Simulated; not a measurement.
# GaSnP: what a guessed cell relaxes into, part 2 of 3

The task: take a trial cell of GaSnP to zero force and stress, then test the end with a random kick.

DFT PBE, scalar-relativistic, plane waves, PAW. The steps go on from the part before.

## Step 4: Final relaxation

The end of the coarse run is made exact in the group found at a tolerance of 0.06 Å and reduced to its primitive cell.

The input, input.yaml:

```yaml
crystal:
  lattice:
    - [3.0184981602, 0.0, 0.0]
    - [-1.5092490801, 2.614096088, 0.0]
    - [0.0, 0.0, 8.0230706378]
  atoms:
    - { symbol: Ga, position: [0.0, 0.0, 0.143464273] }
    - { symbol: Sn, position: [0.0, 0.0, 0.505898579] }
    - { symbol: P, position: [0.0, 0.0, 0.838332618] }
basis:
  ecutwfc: 420
kpoints:
  mp_grid: { grid: [18, 18, 6] }
hamiltonian:
  xc: pbe
scf:
  occupations: { method: gaussian, width: 0.1 }
output:
  forces: true
  stress: true
  eigenvalues: true
  write_density: true
  write_potential: true
  elf: true
  volumetric_format: npy
relax:
  adjacent_minimum: "off"
  f_tol: 0.01
  max_steps: 80
  cell: { stress_tol: 0.05 }
```

Launch:

```sh
> dft run input.yaml --threads 1 --pin off --max-ram 2048MiB --backend cpu --events-out ev --progress --plain --runs-dir out
```

Standard output:

```text
Warning: RAYON_NUM_THREADS=1 ignored (pool sized by the plan → 1); use --threads N
Engine: dft, aarch64-unknown-linux-gnu
Pseudopotentials: kind: paw
Pseudopotential: Ga, paw, valence charge 13, recommended cutoff 420 eV (normal), Ga.paw
Pseudopotential: Sn, paw, valence charge 14, recommended cutoff 420 eV (normal), Sn.paw
Pseudopotential: P, paw, valence charge 5, recommended cutoff 420 eV (normal), P.paw
Functional definition: PBE
  parameter kappa = 0.804
  parameter beta = 0.06672455060314922
  exchange = pbe_x(kappa = kappa, mu = beta*pi^2/3)
  correlation = pbe_c(beta = beta)
Crystal: 3 atoms, lattice volume = 63.307 Å³
Basis set: ecut = 420 eV, 1203 PW (Γ), exchange–correlation on 48×48×108 points (8 copies of the dense FFT grid, shifted against one another)
Bands: 20, of which v1, the nominal top of the filled ones, is band 16 counted from 1 (15 counted from 0)
Symmetry: 12 space group operations
Space group: P6mm (ITA 183), of the structure as read, at distance tolerance 4.0e-5 Å
k-points: 148 of 1944 (time reversal used)
Non-local potential: Ga, projectors of the file, l = 0: 2, l = 1: 2, l = 2: 3, l = 3: 1
Non-local potential: Sn, projectors of the file, l = 0: 2, l = 1: 2, l = 2: 2, l = 3: 2
Non-local potential: P, projectors of the file, l = 0: 2, l = 1: 2, l = 2: 2
PAW form: soft (Blöchl's): semilocal exchange-correlation on the pseudo side does not see the compensation charge
PAW one-centre angular grid: Ga, 590 points (default); XC on 64 Gauss nodes
PAW one-centre angular grid: Sn, 590 points (default); XC on 64 Gauss nodes
PAW one-centre angular grid: P, 110 points (default); XC on 64 Gauss nodes
Initial density: superposition of atomic densities (neutral atoms: chi_scale 0, normalization atom), corrected by the library's trained network
Initial wavefunctions: pseudopotential atomic-orbital guess
Functional: x = pbe(κ = 0.804, μ = 0.2195149727645171), c = pbe(β = 0.06672455060314922)
SCF iter   1: F=—  HF=-10561.938343 eV  |F-HF|=—  |Δ(HF+E_count)|=         —  Δρ=2.66e-3  dr2=3.10e-2  ethr=1.77e-3  ⟨swp⟩=6.3  Hψ=15449  notcnv=0
preconditioner: auto → Kerker (q_TF=auto, 2.435 Å⁻¹)  [metal: Δε(μ)=0.023 eV  Ē_g=16.262 eV  σ=0.100 eV  W_gap=0.13  n_scr=12 (ndim 8)  ℏωp=26.4 eV  f_vac=0.000  D(μ)=1.67/eV (n_scr^D=4)]
SCF iter   2: F=—  HF=-10561.934558 eV  |F-HF|=—  |Δ(HF+E_count)|=   3.79e-3  Δρ=1.57e-3  dr2=1.01e-2  ethr=9.69e-5  ⟨swp⟩=1.8  Hψ=4333  notcnv=0  defer=1
SCF iter   3: F=—  HF=-10561.933471 eV  |F-HF|=—  |Δ(HF+E_count)|=   1.09e-3  Δρ=7.42e-4  dr2=9.40e-4  ethr=3.14e-5  ⟨swp⟩=1.7  Hψ=3249  notcnv=0  defer=1
SCF iter   4: F=—  HF=-10561.933264 eV  |F-HF|=—  |Δ(HF+E_count)|=   2.07e-4  Δρ=3.10e-4  dr2=1.50e-4  ethr=2.94e-6  ⟨swp⟩=2.1  Hψ=4976  notcnv=0  defer=1
SCF iter   5: F=—  HF=-10561.933251 eV  |F-HF|=—  |Δ(HF+E_count)|=   1.26e-5  Δρ=1.68e-4  dr2=2.35e-5  ethr=4.69e-7  ⟨swp⟩=2.0  Hψ=5245  notcnv=0  defer=1
SCF iter   6: F=—  HF=-10561.933232 eV  |F-HF|=—  |Δ(HF+E_count)|=   1.90e-5  Δρ=7.59e-5  dr2=3.72e-6  ethr=7.35e-8  ⟨swp⟩=2.0  Hψ=4504  notcnv=0  defer=1
SCF iter   7: F=—  HF=-10561.933231 eV  |F-HF|=—  |Δ(HF+E_count)|=   9.62e-7  Δρ=2.11e-5  dr2=5.27e-7  ethr=1.16e-8  ⟨swp⟩=2.0  Hψ=5280  notcnv=0  defer=1
SCF iter   8: F=-10561.933231 eV  HF=-10561.933231 eV  |F-HF|=3.82e-8  |Δ(HF+E_count)|=   3.28e-8  Δρ=5.34e-6  dr2=4.78e-8  ethr=3.13e-10  ⟨swp⟩=12.6  Hψ=23548  notcnv=0
SCF 1 converged in 8 iterations: F = -10561.933231 eV  dr2 = 4.78e-8
relax step   1: F+E_penalty+E_count = -10561.93323141 eV  Δ(F+E_penalty+E_count) = +0.000e0 eV  max|allowed force component| = 2.501e-1 eV/Å  Δτ_max = 0.0000 Å  P = +0.963 GPa  Ω = 63.307 Å³  (8 SCF iters, dr2 threshold 1.00e-7 eV, accepted)
Crystal: 3 atoms, lattice volume = 63.568 Å³
Initial density: handed on by an earlier stage of this run
Initial wavefunctions: those handed on with the density
iter 1 solved again at ethr=8.07e-6 eV; its pass at ethr=3.10e-3 eV (dr2=2.58e-3 eV) is discarded
SCF iter   1: F=—  HF=-10561.951108 eV  |F-HF|=—  |Δ(HF+E_count)|=         —  Δρ=1.45e-3  dr2=2.55e-3  ethr=8.07e-6  ⟨swp⟩=2.2  Hψ=18925  notcnv=0
preconditioner: auto → Kerker (q_TF=auto, 2.433 Å⁻¹)  [metal: Δε(μ)=0.040 eV  Ē_g=16.250 eV  σ=0.100 eV  W_gap=0.22  n_scr=12 (ndim 8)  ℏωp=26.3 eV  f_vac=0.000  D(μ)=1.13/eV (n_scr^D=4)]
SCF iter   2: F=—  HF=-10561.950837 eV  |F-HF|=—  |Δ(HF+E_count)|=   2.72e-4  Δρ=8.17e-4  dr2=9.63e-4  ethr=7.98e-6  ⟨swp⟩=1.1  Hψ=2970  notcnv=0
SCF iter   3: F=—  HF=-10561.950701 eV  |F-HF|=—  |Δ(HF+E_count)|=   1.36e-4  Δρ=1.39e-4  dr2=3.68e-5  ethr=3.01e-6  ⟨swp⟩=1.8  Hψ=3283  notcnv=0
SCF iter   4: F=—  HF=-10561.950691 eV  |F-HF|=—  |Δ(HF+E_count)|=   9.09e-6  Δρ=9.00e-5  dr2=1.14e-5  ethr=1.15e-7  ⟨swp⟩=2.0  Hψ=4618  notcnv=0
SCF iter   5: F=—  HF=-10561.950687 eV  |F-HF|=—  |Δ(HF+E_count)|=   4.07e-6  Δρ=3.59e-5  dr2=2.50e-6  ethr=3.56e-8  ⟨swp⟩=2.0  Hψ=4144  notcnv=0
SCF iter   6: F=-10561.950687 eV  HF=-10561.950687 eV  |F-HF|=1.24e-7  |Δ(HF+E_count)|=   3.02e-7  Δρ=1.16e-5  dr2=2.07e-7  ethr=9.37e-10  ⟨swp⟩=10.2  Hψ=23137  notcnv=0
SCF 2 converged in 6 iterations: F = -10561.950687 eV  dr2 = 2.07e-7
relax step   2: F+E_penalty+E_count = -10561.95068695 eV  Δ(F+E_penalty+E_count) = -1.746e-2 eV  max|allowed force component| = 1.321e-1 eV/Å  Δτ_max = 0.0255 Å  P = +0.483 GPa  Ω = 63.568 Å³  energy of the carried Pulay correction = -6.483e-5 eV  (6 SCF iters, dr2 threshold 3.00e-7 eV, accepted)
Crystal: 3 atoms, lattice volume = 64.240 Å³
Basis set: ecut = 420 eV, 1215 PW (Γ), exchange–correlation on 48×48×108 points (8 copies of the dense FFT grid, shifted against one another)
iter 1 solved again at ethr=3.77e-6 eV; its pass at ethr=3.10e-3 eV (dr2=1.21e-3 eV) is discarded
SCF iter   1: F=—  HF=-10561.952765 eV  |F-HF|=—  |Δ(HF+E_count)|=         —  Δρ=6.97e-4  dr2=1.22e-3  ethr=3.77e-6  ⟨swp⟩=2.6  Hψ=17543  notcnv=0
preconditioner: auto → Kerker (q_TF=auto, 2.429 Å⁻¹)  [metal: Δε(μ)=0.013 eV  Ē_g=16.198 eV  σ=0.100 eV  W_gap=0.07  n_scr=12 (ndim 8)  ℏωp=26.2 eV  f_vac=0.000  D(μ)=1.10/eV (n_scr^D=4)]
SCF iter   2: F=—  HF=-10561.952670 eV  |F-HF|=—  |Δ(HF+E_count)|=   9.43e-5  Δρ=4.34e-4  dr2=5.77e-4  ethr=3.77e-6  ⟨swp⟩=1.0  Hψ=2961  notcnv=0
SCF iter   3: F=—  HF=-10561.952591 eV  |F-HF|=—  |Δ(HF+E_count)|=   7.88e-5  Δρ=9.14e-5  dr2=1.52e-5  ethr=1.80e-6  ⟨swp⟩=1.8  Hψ=3278  notcnv=0
SCF iter   4: F=—  HF=-10561.952590 eV  |F-HF|=—  |Δ(HF+E_count)|=   1.92e-6  Δρ=4.37e-5  dr2=2.53e-6  ethr=4.75e-8  ⟨swp⟩=2.0  Hψ=4513  notcnv=0
SCF iter   5: F=—  HF=-10561.952589 eV  |F-HF|=—  |Δ(HF+E_count)|=   7.24e-7  Δρ=1.99e-5  dr2=8.78e-7  ethr=7.91e-9  ⟨swp⟩=2.0  Hψ=4295  notcnv=0
SCF iter   6: F=-10561.952588 eV  HF=-10561.952589 eV  |F-HF|=7.36e-8  |Δ(HF+E_count)|=   2.41e-7  Δρ=7.56e-6  dr2=1.01e-7  ethr=9.37e-10  ⟨swp⟩=10.2  Hψ=24735  notcnv=0
SCF 3 converged in 6 iterations: F = -10561.952588 eV  dr2 = 1.01e-7
relax step   3: F+E_penalty+E_count = -10561.95258846 eV  Δ(F+E_penalty+E_count) = -1.902e-3 eV  max|allowed force component| = 4.356e-2 eV/Å  Δτ_max = 0.0098 Å  P = -0.147 GPa  Ω = 64.240 Å³  energy of the carried Pulay correction = -2.304e-4 eV  (6 SCF iters, dr2 threshold 3.00e-7 eV, accepted)
Crystal: 3 atoms, lattice volume = 64.077 Å³
iter 1 solved again at ethr=1.79e-7 eV; its pass at ethr=3.10e-3 eV (dr2=5.73e-5 eV) is discarded
SCF iter   1: F=—  HF=-10561.952914 eV  |F-HF|=—  |Δ(HF+E_count)|=         —  Δρ=2.78e-4  dr2=5.94e-5  ethr=1.79e-7  ⟨swp⟩=3.0  Hψ=17653  notcnv=0
preconditioner: auto → Kerker (q_TF=auto, 2.430 Å⁻¹)  [metal: Δε(μ)=0.021 eV  Ē_g=16.211 eV  σ=0.100 eV  W_gap=0.12  n_scr=12 (ndim 8)  ℏωp=26.2 eV  f_vac=0.000  D(μ)=1.10/eV (n_scr^D=4)]
SCF iter   2: F=—  HF=-10561.952908 eV  |F-HF|=—  |Δ(HF+E_count)|=   6.26e-6  Δρ=1.70e-4  dr2=2.65e-5  ethr=1.79e-7  ⟨swp⟩=1.0  Hψ=2964  notcnv=0
SCF iter   3: F=—  HF=-10561.952905 eV  |F-HF|=—  |Δ(HF+E_count)|=   3.56e-6  Δρ=2.29e-5  dr2=9.04e-7  ethr=8.30e-8  ⟨swp⟩=1.8  Hψ=3238  notcnv=0
SCF iter   4: F=—  HF=-10561.952905 eV  |F-HF|=—  |Δ(HF+E_count)|=   6.99e-8  Δρ=1.62e-5  dr2=2.67e-7  ethr=3.71e-10  ⟨swp⟩=12.1  Hψ=25219  notcnv=0
SCF iter   5: F=-10561.952904 eV  HF=-10561.952904 eV  |F-HF|=5.39e-8  |Δ(HF+E_count)|=   1.26e-7  Δρ=5.72e-6  dr2=6.94e-8  ethr=3.71e-10  ⟨swp⟩=9.0  Hψ=19340  notcnv=0
SCF 4 converged in 5 iterations: F = -10561.952904 eV  dr2 = 6.94e-8
  Residual-converged pass: ⟨swp⟩=1.0  Hψ=3552  notcnv=0  max |occ|·‖R‖ = 7.0e-9 eV (tolerance 1.0e-8 eV)  dr2=6.94e-8  dr2_onsite=4.63e-9  max |Δocc| = 4.6e-11
relax step   4: F+E_penalty+E_count = -10561.95290436 eV  Δ(F+E_penalty+E_count) = -3.159e-4 eV  max|allowed force component| = 3.580e-3 eV/Å  Δτ_max = 0.0050 Å  P = -0.001 GPa  Ω = 64.077 Å³  energy of the carried Pulay correction = -1.903e-4 eV  (5 SCF iters, dr2 threshold 1.19e-7 eV, accepted)
Basis set: ecut = 420 eV, 1203 PW (Γ), exchange–correlation on 48×48×120 points (8 copies of the dense FFT grid, shifted against one another)
Initial wavefunctions: pseudopotential atomic-orbital guess (no wavefunctions were taken with the density)
iter 1 solved again at ethr=3.07e-7 eV; its pass at ethr=3.10e-3 eV (dr2=9.81e-5 eV) is discarded
SCF iter   1: F=—  HF=-10561.952856 eV  |F-HF|=—  |Δ(HF+E_count)|=         —  Δρ=2.33e-4  dr2=8.24e-7  ethr=3.07e-7  ⟨swp⟩=3.6  Hψ=22975  notcnv=0
preconditioner: auto → Kerker (q_TF=auto, 2.430 Å⁻¹)  [metal: Δε(μ)=0.022 eV  Ē_g=16.210 eV  σ=0.100 eV  W_gap=0.12  n_scr=12 (ndim 8)  ℏωp=26.2 eV  f_vac=0.000  D(μ)=1.10/eV (n_scr^D=4)]
SCF iter   2: F=—  HF=-10561.953043 eV  |F-HF|=—  |Δ(HF+E_count)|=   1.87e-4  Δρ=1.18e-4  dr2=2.61e-7  ethr=2.57e-9  ⟨swp⟩=2.4  Hψ=5165  notcnv=0
SCF iter   3: F=—  HF=-10561.953106 eV  |F-HF|=—  |Δ(HF+E_count)|=   6.23e-5  Δρ=6.91e-6  dr2=1.46e-8  ethr=8.16e-10  ⟨swp⟩=2.0  Hψ=4170  notcnv=0
SCF iter   4: F=—  HF=-10561.953106 eV  |F-HF|=—  |Δ(HF+E_count)|=   9.89e-8  Δρ=2.50e-6  dr2=8.43e-9  ethr=4.55e-11  ⟨swp⟩=2.0  Hψ=4600  notcnv=0
SCF iter   5: F=—  HF=-10561.953106 eV  |F-HF|=—  |Δ(HF+E_count)|=   1.63e-8  Δρ=8.70e-7  dr2=2.71e-9  ethr=2.63e-11  ⟨swp⟩=1.3  Hψ=3035  notcnv=0
SCF iter   6: F=—  HF=-10561.953106 eV  |F-HF|=—  |Δ(HF+E_count)|=  5.00e-10  Δρ=3.06e-7  dr2=9.07e-11  ethr=8.47e-12  ⟨swp⟩=1.9  Hψ=3344  notcnv=0
SCF iter   7: F=-10561.953106 eV  HF=-10561.953106 eV  |F-HF|=7.28e-12  |Δ(HF+E_count)|=  2.02e-10  Δρ=8.15e-8  dr2=9.85e-12  ethr=1.00e-12  ⟨swp⟩=8.2  Hψ=16125  notcnv=0
SCF 5 converged in 7 iterations: F = -10561.953106 eV  dr2 = 9.85e-12
relax step   5: F+E_penalty+E_count = -10561.95310562 eV  Δ(F+E_penalty+E_count) = -2.013e-4 eV  max|allowed force component| = 3.589e-3 eV/Å  Δτ_max = 0.0000 Å  P = -0.000 GPa  Ω = 64.077 Å³  stress off target by 4.64e-2 GPa  SCF on the basis re-selected at this cell (its energy is not comparable with the rows above)  (7 SCF iters)
basis re-selected at this cell: Δ(F+E_penalty+E_count) = -2.013e-4 eV, ΔP = +0.000 GPa vs the last step (what re-selecting the basis moved, of the pressure what is left beyond the Pulay correction that the steps carried, after the strain that the cell walked since its last selection, with what the two solves' SCF thresholds leave and, on support functions, any second-order correction that the steps lacked; it is no measure of the basis error at this ecutwfc). The dense FFT grid was sized anew with the basis: this SCF ran on 24×24×60 points, the steps before it on 24×24×54, so part of this shift can come from that change (see relax.cell in the input reference). This SCF's stress stands 4.64e-2 GPa from its target on what of the cell is left free (relax.cell.stress_tol is 5.00e-2 GPa) and its largest allowed force component is 3.59e-3 eV/Å (relax.f_tol is 1.00e-2 eV/Å): within both
SCF converged after 7 iterations
Free energy (F): -10561.953106 eV
Harris-Foulkes:  -10561.953106 eV  (|F-HF|=7.28e-12)
Internal energy: -10561.947605 eV  (E = F + TS)
E sigma→0 (E₀):  -10561.950355 eV
Entropy (-TS):   -0.005500 eV (-1.833 meV/atom)
Fermi energy:    9.659341 eV
--- Per-component energies (eV) ---
  E_band       = -117.309225
  E_kinetic    = 368.535783
  E_local      = -3190.617317  (includes V_loc(G=0)·N_el)
  E_nonlocal   = 424.168013
  E_hartree    = 1631.836760
  E_xc         = -511.876767
  E_vxc        = -213.060581  (∫ρ·V_xc dr)
  E_paw        = -6692.025326  (= ΣΔE_a)
  E_vpaw       = -770.008554  (= ΣTr[D̂ρ^β])
  E_aug_tail   = -0.000119  (compensation charges beyond the density's cutoff)
  E_ewald      = -2591.968633
  E_smearing   = -0.005500  (= −TS)
  E_closure    = -0.000000  (closes the sum)
  Σ components = -10561.953106   (vs F -10561.953106, Δ=0.00e0)
--- Forces (eV/Å), atoms counted from 1 ---
  atom   1  Ga     0.00000000     0.00000000     0.00209715
  atom   2  Sn     0.00000000     0.00000000     0.00149250
  atom   3  P      0.00000000     0.00000000    -0.00358890
  max |Σ_I F_I| component: 7.53e-7 eV/Å
--- Stress (GPa, compression-positive) ---
        0.022486       0.000000       0.000000
        0.000000       0.022486      -0.000000
        0.000000      -0.000000      -0.046419
  P = ⅓ Tr σ = -0.0005 GPa (-0.005 kbar)
--- Band table (eV; the first three rows and the last of 148) ---
  k-point 0: bands = ["-12.1913", "-12.1616", "-12.1616", "-11.8833", "-11.8833", "-5.3058", "-5.2138", "-5.2138", "-5.0882", "-5.0882", "-3.1421", "-1.0332", "0.8701", "6.8202", "7.5402", "13.4977", "13.4977", "16.2519", "18.6428", "19.8656"]
  k-point 1: bands = ["-12.1913", "-12.1616", "-12.1616", "-11.8833", "-11.8833", "-5.3050", "-5.2138", "-5.2138", "-5.0883", "-5.0883", "-3.1246", "-1.1656", "1.1315", "5.7889", "8.7109", "13.4994", "13.4994", "15.4008", "18.9900", "19.6646"]
  k-point 2: bands = ["-12.1912", "-12.1616", "-12.1616", "-11.8833", "-11.8833", "-5.3034", "-5.2138", "-5.2138", "-5.0883", "-5.0883", "-3.0866", "-1.3846", "1.6957", "4.6961", "10.2553", "13.5028", "13.5028", "13.8469", "19.2755", "19.4307"]
  k-point 147: bands = ["-12.0254", "-12.0254", "-12.0057", "-12.0057", "-11.9180", "-5.1717", "-5.1717", "-5.1591", "-5.1470", "-5.1470", "0.9520", "4.6896", "6.1354", "6.1354", "7.4294", "7.4294", "7.8985", "8.4541", "10.2525", "10.2525"]
--- Relaxed structure (4 steps of the walk, 4 accepted, 1 SCFs on fresh bases) ---
  F+E_penalty+E_count = -10561.95310562 eV   max|allowed force component| = 3.589e-3 eV/Å   (the final SCF, on the basis selected at the relaxed cell)
  cell:  # Å, volume = 64.0766 Å³
    - [3.008758290698585, 3.604475790346584e-19, -3.0339636735658497e-32]
    - [-1.5043791453492925, 2.60566111359202, 1.7527821868889542e-32]
    - [-8.064177472935991e-32, 7.237082347506659e-33, 8.173240343574]
  atoms:
    - { symbol: Ga, position: [2.722852243792971e-33, -3.888391979424709e-34, 0.14586388757274402] }
    - { symbol: Sn, position: [-1.8855048451152716e-33, 3.479087560537893e-34, 0.5036612189762113] }
    - { symbol: P, position: [-8.373473986777008e-34, 4.0930441888680893e-35, 0.8381703634510446] }
```

Wall time 1.7 min (1 thread of Arm Neoverse V2, shared host); peak memory 0.46 GiB.

The steps of the relaxation:

| step | energy from step 1 (eV/cell) | largest force component (eV/Å) | pressure (GPa) | volume (Å³) |
| --- | --- | --- | --- | --- |
| 1 | 0.0000 | 0.2501 | 0.96 | 63.31 |
| 2 | -0.0175 | 0.1321 | 0.48 | 63.57 |
| 3 | -0.0194 | 0.0436 | -0.15 | 64.24 |
| 4 | -0.0197 | 0.0036 | 0.00 | 64.08 |
| 5 | -0.0199 | 0.0036 | 0.00 | 64.08 |

Step 1 is the start. Step 5 repeats the geometry before it on a plane-wave basis chosen anew for that cell, so its energy need not be comparable with the rows above.

|  | before | after | change |
| --- | --- | --- | --- |
| a (Å) | 3.018 | 3.009 | -0.3 % |
| b (Å) | 3.018 | 3.009 | -0.3 % |
| c (Å) | 8.023 | 8.173 | +1.9 % |
| volume (Å³/atom) | 21.10 | 21.36 | +1.2 % |
| shortest distance (Å) | 2.448 | 2.515 | +2.7 % |
| space group (0.01 Å) | P6mm | P6mm | same |

Forces and stress were held to the start's 12 operations: a distortion of lower symmetry was not tested.

Density in a lattice plane of the grid's cell (edges 3.01 and 8.17 Å, at 0.000 of the third edge), which holds Ga and Sn and P.

Ten even steps from ' ' (0.05 e/Å³) to '@' (49.30 e/Å³):
```
                
                
                
                
                
                
                
                
..              
--..          ..
..              
                
                
                
                
..              
@@::          ::
::              
                
                
```
Columns run along the first of these edges and rows up along the second, over one cell in 8 and 20 even steps from the bottom left corner. Atoms in the plane (fractional): Ga at (0.00, 0.15), Sn at (1.00, 0.50), P at (1.00, 0.84).

ELF in the same plane.

Ten even steps from ' ' (0.00) to '@' (0.88):
```
@@@@##--..--##@@
**%%@@**::**@@%%
  ..@@##--##@@..
..==@@**--**@@==
@@@@%%==::==%%@@
@@%%++::..::++%%
====--::..::--==
::------::------
  ..----==----..
    ----==----  
  ..----==----..
--------::------
++====::..::====
++++==::..::==++
--------::------
  ..----==----..
==  ::--==--::  
  ..----------..
::----::::::----
****==..  ..==**
```
Columns run along the first of these edges and rows up along the second, over one cell in 8 and 20 even steps from the bottom left corner. Atoms in the plane (fractional): Ga at (0.00, 0.15), Sn at (1.00, 0.50), P at (1.00, 0.84).

Both are smooth fields of the valence electrons: close to the nuclei they are not physical.

The highest ELF values outside the cores: 0.91 in the shell around P, 0.7 Å from P; 0.53 on the Ga–Sn line, 1.4 Å from Ga.

## Step 5: A run with other settings

The input, input.yaml:

```yaml
crystal:
  lattice:
    - [3.0087582907, 0.0, 0.0]
    - [-1.5043791453, 2.6056611136, 0.0]
    - [0.0, 0.0, 8.1732403436]
  atoms:
    - { symbol: Ga, position: [0.0, 0.0, 0.1458638876] }
    - { symbol: Sn, position: [0.0, 0.0, 0.503661219] }
    - { symbol: P, position: [0.0, 0.0, 0.8381703635] }
basis:
  ecutwfc: 420
kpoints:
  mp_grid: { grid: [18, 18, 6] }
hamiltonian:
  xc: pbe
scf:
  occupations: { method: gaussian, width: 5.0 }
  max_iter: 100
output:
  forces: true
  eigenvalues: true
  stress: true
```

Launch:

```sh
> dft run input.yaml --threads 1 --pin off --max-ram 2048MiB --backend cpu --events-out ev --progress --plain --runs-dir out
```

Standard output, shortened:

```text
Warning: RAYON_NUM_THREADS=1 ignored (pool sized by the plan → 1); use --threads N
band count auto-derived: 41 (N_el = 32.0; filled up to band 16; 20 by the electrons, moments and atoms)
[...]
[... 3 set-up lines as earlier in the session ...]
[...]
Fermi energy:    9.402865 eV
[...]
--- Forces (eV/Å), atoms counted from 1 ---
  atom   1  Ga     0.00000000     0.00000000     0.08694790
  atom   2  Sn     0.00000000    -0.00000000    -0.30416615
  atom   3  P      0.00000000    -0.00000000     0.21721033
[...]
--- Stress (GPa, compression-positive) ---
       17.433301      -0.000000       0.000000
        0.000000      17.433301      -0.000000
        0.000000      -0.000000      16.318509
  P = ⅓ Tr σ = 17.0617 GPa (170.617 kbar)
--- Band table (eV; the first three rows and the last of 148) ---
[...]
```

Run time: 32 s. Hardware: 1 thread of Arm Neoverse V2, shared host; peak memory 0.56 GiB.

## Step 6: Can this result be trusted?

This run ends as converged. It gives a pressure of 17 GPa, far from the sound run.

Look at the input: scf.occupations.width is 5.0. The width is far wider than usual, so occupations near the Fermi level are blurred and the entropy term grows.

The way back: set scf.occupations.width to 0.1.

```tsv
run	ending	energy change	pressure (GPa)	gap (eV)	force (eV/Å)	cycles	time
step 4	converged	0	0.0	0.00	0.00	-	1.7 min
altered	converged	-81.3 meV/atom (σ→0)	17.1	0.00	0.30	8	32 s
```

Changing the smearing moves the energy by -81.3 meV/atom (σ→0 values), and the pressure goes from 0.0 to 17.1 GPa and the largest force goes from 0.00 to 0.30 eV/Å.

## Step 7: Kick test: the unmoved cell on a coarse mesh

The input, input.yaml:

```yaml
crystal:
  lattice:
    - [3.0087582907, 0.0, 0.0]
    - [0.0, 5.2113222272, 0.0]
    - [0.0, 0.0, 8.1732403436]
  atoms:
    - { symbol: Ga, position: [0.5, 0.5, 0.1458638876] }
    - { symbol: Ga, position: [0.0, 1.0, 0.1458638876] }
    - { symbol: Sn, position: [1.0, 0.0, 0.503661219] }
    - { symbol: Sn, position: [0.5, 0.5, 0.503661219] }
    - { symbol: P, position: [1.0, 0.0, 0.8381703635] }
    - { symbol: P, position: [0.5, 0.5, 0.8381703635] }
basis:
  ecutwfc: 420
kpoints:
  mp_grid: { grid: [8, 4, 4] }
hamiltonian:
  xc: pbe
scf:
  occupations: { method: gaussian, width: 0.2 }
  lower_state_search: "off"
output:
  forces: true
  stress: true
  eigenvalues: true
```

Launch:

```sh
> dft run input.yaml --threads 1 --pin off --max-ram 2048MiB --backend cpu --events-out ev --progress --plain --runs-dir out
```

Standard output, shortened:

```text
[...]
SCF converged after 9 iterations
Free energy (F): -21123.939414 eV
[...]
E sigma→0 (E₀):  -21123.909584 eV
Entropy (-TS):   -0.059661 eV (-9.943 meV/atom)
Fermi energy:    9.648970 eV
[...]
--- Forces (eV/Å), atoms counted from 1 ---
  atom   1  Ga     0.00000000     0.00000000     0.05087479
  atom   2  Ga     0.00000000     0.00000000     0.05087479
  atom   3  Sn     0.00000000     0.00000000    -0.00762095
  atom   4  Sn     0.00000000     0.00000000    -0.00762095
  atom   5  P      0.00000000    -0.00000000    -0.04324370
  atom   6  P      0.00000000    -0.00000000    -0.04324370
[...]
--- Stress (GPa, compression-positive) ---
        0.434786       0.000000      -0.000000
        0.000000       0.974842       0.000000
        0.000000       0.000000       0.052264
  P = ⅓ Tr σ = 0.4873 GPa (4.873 kbar)
--- Band table (eV; the first three rows and the last of 45) ---
[...]
```

It took 19 s on 1 thread of Arm Neoverse V2, shared host; peak memory 0.44 GiB.

The cell holds 6 atoms, 2 times the relaxed one.

(Part 2 of 3 ends here.)
